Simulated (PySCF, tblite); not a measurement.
# C₄H₄BrOP: geometry, infrared bands and NMR shifts

What infrared bands and NMR shifts should C₄H₄BrOP (`Cc1occ(Br)p1`) show?

The runs use tblite 0.8.0 and PySCF 2.14.0, with density-fitted response routines of our own; the level of theory stands in each step. All values are computed, except where a source is named. Atoms are numbered from 0 throughout.

## Step 1: The starting structure

11 atoms, charge 0, multiplicity 1; geometry from: force field or distance geometry start.

Bonds of the start (Å): C0–C1 1.50, C1–O2 1.28, O2–C3 1.26, C3–C4 1.37, C4–Br5 1.93, C4–P6 1.86, P6–C1 1.94, C0–H7 1.09, C0–H8 1.12, C0–H9 1.10, C3–H10 1.11.

## Step 2: Geometry optimisation with GFN2-xTB

What the job is given:

```
{"job": {"kind": "relax", "xc": "GFN2-xTB", "basis": "xTB"}, "charge": 0, "multiplicity": 1}
C     -2.070900     0.046300    -0.084500
C     -0.577800     0.099000     0.005900
O      0.196000    -0.825200    -0.434900
C      1.446900    -0.711000    -0.328600
C      1.901700     0.410000     0.316700
Br     3.759300     0.822600     0.620300
P      0.480300     1.505400     0.819900
H     -2.435200    -0.983700    -0.050400
H     -2.514300     0.540000     0.817300
H     -2.336600     0.581900    -1.012000
H      2.155900    -1.482700    -0.695500
```

On the command line:

```
$ OMP_NUM_THREADS=1 python probes_run.py task.json out
```

One launch serves the whole session: the jobs run in the order shown.

**Question.** This job is followed by: GFN2-xTB harmonic vibrations, gas phase; GIAO PBE0/pcSseg-1 NMR shielding, non-relativistic, gas phase. What will the session give for the following? strongest single infrared mode (GFN2-xTB); zero-point energy (GFN2-xTB); 13C shifts against TMS (PBE0/pcSseg-1); 1H shifts against TMS (PBE0/pcSseg-1, means over atoms taken as alike); 17O shifts against H2O (PBE0/pcSseg-1); 79Br shifts against HBr (PBE0/pcSseg-1); 31P shifts against H3PO4 (PBE0/pcSseg-1).

The runs gave:

```
                                                              quantity                          value
                             strongest single infrared mode (GFN2-xTB)           1257 cm⁻¹, 64 km/mol
                                          zero-point energy (GFN2-xTB)                  44.1 kcal/mol
                                13C shifts against TMS (PBE0/pcSseg-1)  206.4, 154.1, 144.8, 21.8 ppm
1H shifts against TMS (PBE0/pcSseg-1, means over atoms taken as alike)                 8.02, 2.78 ppm
                                17O shifts against H2O (PBE0/pcSseg-1)                      359.4 ppm
                               79Br shifts against HBr (PBE0/pcSseg-1)                        410 ppm
                              31P shifts against H3PO4 (PBE0/pcSseg-1)                      126.6 ppm
```

What this shows: Relaxing lowered the energy by 0.913 eV in 62 steps; the close pair that moved most is C1–P6, from 1.939 to 1.720 Å. No mode is imaginary among the 27: a minimum at this level. The strongest single mode, at 1257 cm⁻¹, has its largest shares on C1, H10 and O2 (the list is cut at 3 atoms). Unscaled tight-binding wavenumbers are off by several per cent, some by more. Its intensities can rank the bands wrongly. C4 stands next to heavy halogen, whose spin-orbit shielding this run leaves out, so the computed shift lies too far downfield, most of all for carbon beside Br or I. At PBE0/pcSseg-1: The widest tensor belongs to Br5: span 1258 ppm, with a paramagnetic part of -908 ppm. NICS(1)zz of -22 ppm above the planar ring from C1 marks a diatropic (aromatic) ring current. Spin-orbit coupling is left out, which matters for shieldings and couplings at and beside the heavy atoms.

Wall time with 11 atoms in the input: PBE0/pcSseg-1 NMR shielding in PySCF, 22 s, on one thread of Arm Neoverse V2. Time covers all that its run computed. The hosts were shared, so the times are rough.
